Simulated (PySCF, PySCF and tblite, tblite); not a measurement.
# C₆H₁₁F₃: conformers and averaged spectra, part 2 of 4

PySCF and tblite. Atoms count from 0. Earlier steps stand in the parts before.

## (6) Shieldings, conformer 2: CAM-B3LYP/pcSseg-1 in dimethylsulfoxide

The job: settings as JSON, then the geometry in Å.

```
{"job": {"xc": "CAM-B3LYP", "basis": "pcSseg-1", "solvent": "dimethylsulfoxide", "kind": "nmr", "pop": false}, "charge": 0, "multiplicity": 1}
C     -3.022101     0.165123     0.368222
C     -1.591503     0.336100    -0.128688
C     -0.692481    -0.798204     0.360090
C      0.721469    -0.748915    -0.217470
C      1.516422     0.460581     0.278469
C      2.943134     0.412143    -0.222530
F      3.659518     1.472661     0.189280
F      3.019619     0.403347    -1.562432
F      3.604893    -0.675848     0.201636
H     -3.444678    -0.768914     0.005070
H     -3.647507     0.983027     0.019185
H     -3.048605     0.152320     1.455577
H     -1.587056     0.353896    -1.220731
H     -1.207953     1.294922     0.224071
H     -0.640253    -0.776157     1.450865
H     -1.144143    -1.749452     0.071276
H      1.253984    -1.658203     0.070171
H      0.669983    -0.721138    -1.307913
H      1.080107     1.393932    -0.078864
H      1.552004     0.479460     1.369309
```

What it wrote:

```text
coarse grid: 16600 points
cycle   1  E = -534.3283775660  dE =  1.271e+00  |g| = 9.576e-01  |ddm| = 3.725e+00
cycle   2  E = -534.2842408127  dE =  4.414e-02  |g| = 1.182e+00  |ddm| = 9.946e-01
cycle   3  E = -534.4904766051  dE = -2.062e-01  |g| = 5.725e-02  |ddm| = 5.226e-01
cycle   4  E = -534.4909750189  dE = -4.984e-04  |g| = 3.041e-02  |ddm| = 5.461e-02
cycle   5  E = -534.4911633420  dE = -1.883e-04  |g| = 3.485e-03  |ddm| = 2.290e-02
cycle   6  E = -534.4911662663  dE = -2.924e-06  |g| = 8.545e-04  |ddm| = 3.381e-03
final grid: 161152 points
cycle   7  E = -534.5751925328  dE = -4.631e-05  |g| = 6.570e-03  |ddm| = 1.798e-02
cycle   8  E = -534.5751926449  dE = -1.121e-07  |g| = 6.986e-03  |ddm| = 8.632e-03
cycle   9  E = -534.5752012808  dE = -8.636e-06  |g| = 5.558e-04  |ddm| = 3.975e-03
cycle  10  E = -534.5752013276  dE = -4.674e-08  |g| = 2.135e-04  |ddm| = 4.362e-04
cycle  11  E = -534.5752013365  dE = -8.880e-09  |g| = 2.450e-05  |ddm| = 1.591e-04
cycle  12  E = -534.5752013366  dE = -1.221e-10  |g| = 8.637e-06  |ddm| = 2.377e-05
converged SCF energy = -534.5752013366

GIAO shielding tensors (ppm)
atom      isotropic    diamagn.    paramagn.     s11        s22        s33       span
  0 C      168.551     243.870     -75.319    156.644    161.783    187.228     30.584
  1 C      159.180     247.856     -88.677    144.194    164.139    169.206     25.012
  2 C      150.164     248.644     -98.480    136.165    147.640    166.687     30.521
  3 C      158.326     249.801     -91.475    148.878    155.104    170.995     22.117
  4 C      146.482     250.455    -103.973    125.253    144.381    169.812     44.559
  5 C       44.830     247.456    -202.627     37.286     40.643     56.560     19.274
  6 F      254.633     470.530    -215.897    161.643    253.752    348.505    186.862
  7 F      265.848     475.910    -210.062    173.317    274.566    349.661    176.344
  8 F      265.937     473.605    -207.668    172.622    274.442    350.747    178.124
  9 H       30.794      28.604       2.190     26.594     28.940     36.847     10.253
 10 H       30.486      27.466       3.020     25.725     27.829     37.903     12.177
 11 H       30.840      28.946       1.895     26.536     29.195     36.790     10.254
 12 H       30.668      32.752      -2.084     25.468     31.152     35.384      9.916
 13 H       30.233      33.360      -3.127     24.370     31.991     34.337      9.967
 14 H       30.518      33.446      -2.928     26.059     30.827     34.666      8.607
 15 H       30.191      32.769      -2.578     24.865     30.297     35.411     10.546
 16 H       29.898      32.443      -2.544     23.832     30.813     35.050     11.218
 17 H       30.215      33.578      -3.363     25.281     31.109     34.256      8.975
 18 H       29.236      32.549      -3.313     23.916     31.127     32.666      8.750
 19 H       29.715      31.298      -1.584     25.106     30.381     33.657      8.551
```

It took 37 s on 1 thread of Arm Neoverse V2, shared host; peak memory 1.2 GiB.

This run: HOMO -10.34 eV, LUMO 2.61 eV; dipole 2.99 D.

## (7) Shieldings, conformer 3: CAM-B3LYP/pcSseg-1 in dimethylsulfoxide

The job: settings as JSON, then the geometry in Å.

```
{"job": {"xc": "CAM-B3LYP", "basis": "pcSseg-1", "solvent": "dimethylsulfoxide", "kind": "nmr", "pop": false}, "charge": 0, "multiplicity": 1}
C     -2.376985    -1.211918     0.497002
C     -2.107108     0.277411     0.316842
C     -0.674156     0.677897     0.669118
C      0.359508     0.086952    -0.287176
C      1.763757     0.602154     0.030717
C      2.788776     0.007997    -0.910334
F      4.031792     0.447660    -0.648811
F      2.545374     0.308790    -2.195449
F      2.840401    -1.331280    -0.838814
H     -3.431524    -1.423490     0.337855
H     -2.113591    -1.528429     1.503802
H     -1.804879    -1.803460    -0.212478
H     -2.317089     0.562011    -0.716363
H     -2.788481     0.839838     0.958969
H     -0.598035     1.767497     0.641011
H     -0.450514     0.355673     1.688464
H      0.357417    -1.001186    -0.211691
H      0.101903     0.356845    -1.313610
H      1.813159     1.687794    -0.072538
H      2.055126     0.331924     1.047389
```

What it wrote:

```text
coarse grid: 16600 points
cycle   1  E = -534.3272230453  dE =  1.273e+00  |g| = 9.579e-01  |ddm| = 3.717e+00
cycle   2  E = -534.2826777219  dE =  4.455e-02  |g| = 1.183e+00  |ddm| = 9.959e-01
cycle   3  E = -534.4894738489  dE = -2.068e-01  |g| = 5.700e-02  |ddm| = 5.251e-01
cycle   4  E = -534.4899664380  dE = -4.926e-04  |g| = 3.032e-02  |ddm| = 5.425e-02
cycle   5  E = -534.4901529201  dE = -1.865e-04  |g| = 3.483e-03  |ddm| = 2.276e-02
cycle   6  E = -534.4901558427  dE = -2.923e-06  |g| = 8.522e-04  |ddm| = 3.332e-03
final grid: 161152 points
cycle   7  E = -534.5751879483  dE = -4.840e-05  |g| = 6.445e-03  |ddm| = 1.751e-02
cycle   8  E = -534.5751880171  dE = -6.878e-08  |g| = 6.844e-03  |ddm| = 8.438e-03
cycle   9  E = -534.5751962073  dE = -8.190e-06  |g| = 5.225e-04  |ddm| = 3.865e-03
cycle  10  E = -534.5751962473  dE = -3.997e-08  |g| = 2.274e-04  |ddm| = 4.370e-04
cycle  11  E = -534.5751962575  dE = -1.021e-08  |g| = 2.189e-05  |ddm| = 1.691e-04
cycle  12  E = -534.5751962576  dE = -1.046e-10  |g| = 8.728e-06  |ddm| = 2.571e-05
converged SCF energy = -534.5751962576

GIAO shielding tensors (ppm)
atom      isotropic    diamagn.    paramagn.     s11        s22        s33       span
  0 C      170.694     246.389     -75.695    155.444    171.127    185.509     30.065
  1 C      158.672     245.723     -87.051    150.992    155.232    169.793     18.800
  2 C      150.686     248.093     -97.406    140.010    145.960    166.090     26.080
  3 C      159.678     251.722     -92.044    142.233    166.401    170.400     28.168
  4 C      144.565     249.706    -105.140    123.433    140.706    169.557     46.124
  5 C       45.241     245.646    -200.406     38.328     41.035     56.359     18.031
  6 F      254.870     468.427    -213.557    162.078    253.614    348.917    186.839
  7 F      265.397     476.038    -210.641    172.370    274.111    349.711    177.341
  8 F      265.203     477.026    -211.822    172.520    272.959    350.131    177.611
  9 H       30.586      27.617       2.968     25.979     27.742     38.036     12.057
 10 H       31.057      30.193       0.864     27.133     29.054     36.985      9.852
 11 H       30.522      31.495      -0.973     25.506     30.834     35.226      9.720
 12 H       30.441      31.414      -0.973     26.256     29.401     35.666      9.410
 13 H       30.066      29.519       0.547     24.552     28.827     36.819     12.267
 14 H       30.200      32.593      -2.393     24.758     30.576     35.267     10.509
 15 H       30.564      33.176      -2.612     26.207     30.452     35.032      8.825
 16 H       29.872      35.043      -5.171     23.443     32.574     33.599     10.156
 17 H       30.482      34.495      -4.013     24.822     32.242     34.383      9.561
 18 H       29.464      30.202      -0.737     25.011     29.865     33.517      8.505
 19 H       29.523      30.689      -1.166     25.031     30.013     33.524      8.493
```

It took 38 s on 1 thread of Arm Neoverse V2, shared host; peak memory 1.3 GiB.

In short: HOMO -10.35 eV, LUMO 2.55 eV; dipole 3.01 D.

## (8) Shieldings, conformer 4: CAM-B3LYP/pcSseg-1 in dimethylsulfoxide

The job: settings as JSON, then the geometry in Å.

```
{"job": {"xc": "CAM-B3LYP", "basis": "pcSseg-1", "solvent": "dimethylsulfoxide", "kind": "nmr", "pop": false}, "charge": 0, "multiplicity": 1}
C     -2.348674     0.465265     0.426415
C     -1.595428    -0.853573     0.556502
C     -0.625070    -1.113019    -0.597529
C      0.473837    -0.063204    -0.762325
C      1.392851     0.022068     0.457415
C      2.528135     0.990331     0.209738
F      2.095952     2.231714    -0.063726
F      3.306550     0.624789    -0.820689
F      3.340298     1.100579     1.275588
H     -3.106931     0.541112     1.202122
H     -2.842022     0.526830    -0.540984
H     -1.680071     1.316274     0.527099
H     -1.060761    -0.877766     1.507670
H     -2.318976    -1.671684     0.573501
H     -0.161153    -2.091454    -0.452084
H     -1.193556    -1.153085    -1.528940
H      1.075115    -0.324651    -1.636101
H      0.029004     0.915094    -0.948340
H      0.853012     0.376923     1.336086
H      1.832740    -0.951866     0.680264
```

What it wrote:

```text
coarse grid: 16600 points
cycle   1  E = -534.3262304219  dE =  1.275e+00  |g| = 9.576e-01  |ddm| = 3.714e+00
cycle   2  E = -534.2816340846  dE =  4.460e-02  |g| = 1.183e+00  |ddm| = 9.936e-01
cycle   3  E = -534.4883407396  dE = -2.067e-01  |g| = 5.609e-02  |ddm| = 5.228e-01
cycle   4  E = -534.4888065348  dE = -4.658e-04  |g| = 3.049e-02  |ddm| = 5.357e-02
cycle   5  E = -534.4889941085  dE = -1.876e-04  |g| = 3.998e-03  |ddm| = 2.328e-02
cycle   6  E = -534.4889979050  dE = -3.796e-06  |g| = 9.213e-04  |ddm| = 3.886e-03
final grid: 161152 points
cycle   7  E = -534.5744151619  dE = -5.001e-05  |g| = 6.657e-03  |ddm| = 1.975e-02
cycle   8  E = -534.5744149437  dE =  2.181e-07  |g| = 7.177e-03  |ddm| = 8.902e-03
cycle   9  E = -534.5744239668  dE = -9.023e-06  |g| = 5.050e-04  |ddm| = 4.055e-03
cycle  10  E = -534.5744240033  dE = -3.648e-08  |g| = 2.378e-04  |ddm| = 4.454e-04
cycle  11  E = -534.5744240145  dE = -1.122e-08  |g| = 2.359e-05  |ddm| = 1.827e-04
cycle  12  E = -534.5744240146  dE = -1.326e-10  |g| = 7.617e-06  |ddm| = 2.933e-05
converged SCF energy = -534.5744240146

GIAO shielding tensors (ppm)
atom      isotropic    diamagn.    paramagn.     s11        s22        s33       span
  0 C      172.634     246.778     -74.144    158.223    173.789    185.891     27.668
  1 C      163.672     246.845     -83.173    154.513    164.879    171.624     17.111
  2 C      153.208     246.533     -93.325    145.063    153.328    161.233     16.170
  3 C      163.882     250.201     -86.320    149.950    167.244    174.451     24.501
  4 C      148.252     250.989    -102.737    127.769    145.780    171.207     43.439
  5 C       44.642     246.044    -201.402     36.849     40.498     56.578     19.729
  6 F      264.581     476.958    -212.378    173.474    272.255    348.013    174.538
  7 F      265.721     473.578    -207.856    172.020    274.506    350.638    178.618
  8 F      254.487     470.631    -216.144    161.315    253.844    348.303    186.988
  9 H       30.632      28.355       2.277     26.104     27.657     38.134     12.030
 10 H       31.142      30.018       1.124     27.161     28.702     37.562     10.401
 11 H       30.568      32.014      -1.446     25.298     31.201     35.207      9.909
 12 H       30.361      32.276      -1.915     26.235     29.972     34.875      8.640
 13 H       30.275      29.700       0.575     24.680     28.829     37.317     12.637
 14 H       30.188      31.660      -1.472     25.169     29.284     36.111     10.942
 15 H       30.202      31.543      -1.342     25.212     28.874     36.520     11.307
 16 H       30.105      32.415      -2.310     23.920     30.842     35.553     11.633
 17 H       29.954      34.033      -4.079     25.236     31.217     33.409      8.172
 18 H       29.287      32.545      -3.258     24.028     31.190     32.642      8.614
 19 H       29.795      30.758      -0.963     25.137     30.106     34.142      9.005
```

Run time: 39 s. Hardware: 1 thread of Arm Neoverse V2, shared host; peak memory 1.3 GiB.

This run: HOMO -10.37 eV, LUMO 2.47 eV; dipole 3.04 D.

## (9) Shieldings, conformer 5: CAM-B3LYP/pcSseg-1 in dimethylsulfoxide

The job: settings as JSON, then the geometry in Å.

```
{"job": {"xc": "CAM-B3LYP", "basis": "pcSseg-1", "solvent": "dimethylsulfoxide", "kind": "nmr", "pop": false}, "charge": 0, "multiplicity": 1}
C      2.409228     0.808648    -0.490581
C      1.982251    -0.152291     0.612838
C      0.478797    -0.118343     0.889491
C     -0.345887    -0.640052    -0.287129
C     -1.821682    -0.852910     0.058170
C     -2.558767     0.440261     0.344549
F     -2.250357     0.980688     1.532875
F     -3.891266     0.249427     0.361514
F     -2.328304     1.388833    -0.575273
H      3.492971     0.820646    -0.579699
H      2.073184     1.818272    -0.265630
H      1.995654     0.513226    -1.451187
H      2.279340    -1.169140     0.345616
H      2.506113     0.112802     1.533590
H      0.270732    -0.732742     1.768894
H      0.186840     0.906199     1.124018
H     -0.276747     0.052688    -1.126655
H      0.060492    -1.600961    -0.609373
H     -2.338441    -1.326285    -0.779401
H     -1.929300    -1.488287     0.939462
```

What it wrote:

```text
coarse grid: 16600 points
cycle   1  E = -534.3270597256  dE =  1.273e+00  |g| = 9.569e-01  |ddm| = 3.696e+00
cycle   2  E = -534.2841517167  dE =  4.291e-02  |g| = 1.179e+00  |ddm| = 9.921e-01
cycle   3  E = -534.4889320544  dE = -2.048e-01  |g| = 5.928e-02  |ddm| = 5.205e-01
cycle   4  E = -534.4894749599  dE = -5.429e-04  |g| = 3.058e-02  |ddm| = 5.635e-02
cycle   5  E = -534.4896669911  dE = -1.920e-04  |g| = 3.408e-03  |ddm| = 2.318e-02
cycle   6  E = -534.4896697432  dE = -2.752e-06  |g| = 9.525e-04  |ddm| = 3.347e-03
final grid: 161152 points
cycle   7  E = -534.5735143779  dE = -4.767e-05  |g| = 6.082e-03  |ddm| = 1.944e-02
cycle   8  E = -534.5735145627  dE = -1.848e-07  |g| = 6.415e-03  |ddm| = 8.123e-03
cycle   9  E = -534.5735220394  dE = -7.477e-06  |g| = 5.250e-04  |ddm| = 3.713e-03
cycle  10  E = -534.5735220786  dE = -3.920e-08  |g| = 2.249e-04  |ddm| = 4.378e-04
cycle  11  E = -534.5735220884  dE = -9.786e-09  |g| = 2.204e-05  |ddm| = 1.750e-04
cycle  12  E = -534.5735220885  dE = -1.044e-10  |g| = 9.176e-06  |ddm| = 2.644e-05
converged SCF energy = -534.5735220885

GIAO shielding tensors (ppm)
atom      isotropic    diamagn.    paramagn.     s11        s22        s33       span
  0 C      170.702     246.668     -75.966    155.332    171.418    185.354     30.022
  1 C      157.911     245.951     -88.040    148.964    154.859    169.910     20.946
  2 C      150.587     249.530     -98.943    137.684    146.258    167.817     30.133
  3 C      159.455     250.170     -90.715    142.259    165.567    170.540     28.281
  4 C      145.289     249.982    -104.693    130.599    143.784    161.484     30.885
  5 C       45.020     243.178    -198.158     38.066     41.397     55.597     17.532
  6 F      251.776     477.887    -226.111    162.938    256.428    335.963    173.025
  7 F      248.937     468.485    -219.548    157.027    242.368    347.416    190.389
  8 F      267.842     478.616    -210.775    172.900    282.565    348.059    175.159
  9 H       30.615      27.762       2.853     25.918     27.747     38.180     12.262
 10 H       31.087      30.724       0.363     26.982     29.565     36.713      9.731
 11 H       30.555      31.378      -0.823     25.776     30.624     35.266      9.490
 12 H       30.503      31.151      -0.647     26.160     29.374     35.976      9.815
 13 H       30.080      29.942       0.139     24.652     28.853     36.736     12.084
 14 H       30.316      33.051      -2.735     24.957     30.943     35.047     10.090
 15 H       30.255      34.286      -4.030     25.030     31.722     34.014      8.984
 16 H       29.720      34.288      -4.567     24.815     31.160     33.187      8.373
 17 H       30.503      33.062      -2.559     24.853     30.408     36.247     11.394
 18 H       29.186      28.812       0.374     24.141     28.580     34.838     10.698
 19 H       29.453      29.779      -0.326     25.639     28.717     34.002      8.363
```

Wall time 39 s (1 thread of Arm Neoverse V2, shared host); peak memory 1.3 GiB.

In short: HOMO -10.30 eV, LUMO 2.55 eV; dipole 2.93 D.

## (10) Shieldings, conformer 6: CAM-B3LYP/pcSseg-1 in dimethylsulfoxide

The job: settings as JSON, then the geometry in Å.

```
{"job": {"xc": "CAM-B3LYP", "basis": "pcSseg-1", "solvent": "dimethylsulfoxide", "kind": "nmr", "pop": false}, "charge": 0, "multiplicity": 1}
C     -2.755663    -0.088192     0.381664
C     -1.775149    -0.522288    -0.701994
C     -0.425022     0.192049    -0.621650
C      0.389605    -0.231602     0.599843
C      1.715348     0.521681     0.734794
C      2.735325     0.141127    -0.320128
F      3.957976     0.609867    -0.007278
F      2.457498     0.628239    -1.538751
F      2.868759    -1.185845    -0.463097
H     -2.402242    -0.366103     1.371312
H     -3.720940    -0.563846     0.225316
H     -2.898510     0.989997     0.355823
H     -1.615884    -1.600762    -0.639262
H     -2.216946    -0.310591    -1.677772
H      0.136393    -0.031627    -1.529532
H     -0.590913     1.271392    -0.590632
H     -0.187090    -0.038270     1.504758
H      0.588152    -1.304231     0.552008
H      1.559042     1.599607     0.661165
H      2.175114     0.300077     1.700377
```

What it wrote:

```text
coarse grid: 16600 points
cycle   1  E = -534.3258974428  dE =  1.271e+00  |g| = 9.566e-01  |ddm| = 3.701e+00
cycle   2  E = -534.2829649409  dE =  4.293e-02  |g| = 1.179e+00  |ddm| = 9.929e-01
cycle   3  E = -534.4876999980  dE = -2.047e-01  |g| = 5.911e-02  |ddm| = 5.212e-01
cycle   4  E = -534.4882395412  dE = -5.395e-04  |g| = 3.051e-02  |ddm| = 5.614e-02
cycle   5  E = -534.4884304633  dE = -1.909e-04  |g| = 3.440e-03  |ddm| = 2.322e-02
cycle   6  E = -534.4884332843  dE = -2.821e-06  |g| = 9.200e-04  |ddm| = 3.374e-03
final grid: 161152 points
cycle   7  E = -534.5734501941  dE = -4.806e-05  |g| = 6.299e-03  |ddm| = 1.830e-02
cycle   8  E = -534.5734502897  dE = -9.557e-08  |g| = 6.701e-03  |ddm| = 8.230e-03
cycle   9  E = -534.5734582828  dE = -7.993e-06  |g| = 5.364e-04  |ddm| = 3.782e-03
cycle  10  E = -534.5734583249  dE = -4.212e-08  |g| = 2.233e-04  |ddm| = 4.296e-04
cycle  11  E = -534.5734583346  dE = -9.713e-09  |g| = 2.096e-05  |ddm| = 1.626e-04
cycle  12  E = -534.5734583347  dE = -9.686e-11  |g| = 8.482e-06  |ddm| = 2.413e-05
converged SCF energy = -534.5734583347

GIAO shielding tensors (ppm)
atom      isotropic    diamagn.    paramagn.     s11        s22        s33       span
  0 C      171.083     245.883     -74.799    154.611    172.286    186.354     31.743
  1 C      159.449     246.106     -86.658    151.630    156.273    170.443     18.812
  2 C      151.145     249.763     -98.618    135.421    150.734    167.280     31.859
  3 C      160.444     250.071     -89.627    145.895    163.827    171.611     25.716
  4 C      145.724     249.698    -103.974    130.696    144.147    162.330     31.633
  5 C       44.812     244.599    -199.787     37.743     40.984     55.710     17.967
  6 F      248.878     468.528    -219.650    156.795    242.344    347.496    190.701
  7 F      252.342     478.318    -225.975    164.168    255.597    337.262    173.094
  8 F      266.835     476.983    -210.147    172.532    280.371    347.603    175.070
  9 H       30.490      30.835      -0.344     25.482     30.632     35.357      9.875
 10 H       30.609      27.409       3.200     25.957     27.759     38.112     12.155
 11 H       31.088      29.938       1.150     26.916     29.150     37.199     10.283
 12 H       30.560      31.725      -1.165     26.009     29.971     35.702      9.693
 13 H       30.111      30.410      -0.300     24.428     29.252     36.652     12.224
 14 H       29.794      34.083      -4.288     23.326     30.845     35.212     11.886
 15 H       30.752      34.056      -3.304     26.202     31.191     34.864      8.662
 16 H       29.883      33.673      -3.790     23.461     30.886     35.304     11.843
 17 H       30.325      33.732      -3.407     25.424     30.999     34.551      9.126
 18 H       29.528      30.581      -1.053     25.610     29.099     33.877      8.267
 19 H       29.192      28.743       0.449     23.974     28.851     34.750     10.777
```

It took 38 s on 1 thread of Arm Neoverse V2, shared host; peak memory 1.3 GiB.

Key values: HOMO -10.27 eV, LUMO 2.57 eV; dipole 2.89 D.

(Continued in part 3 of 4.)
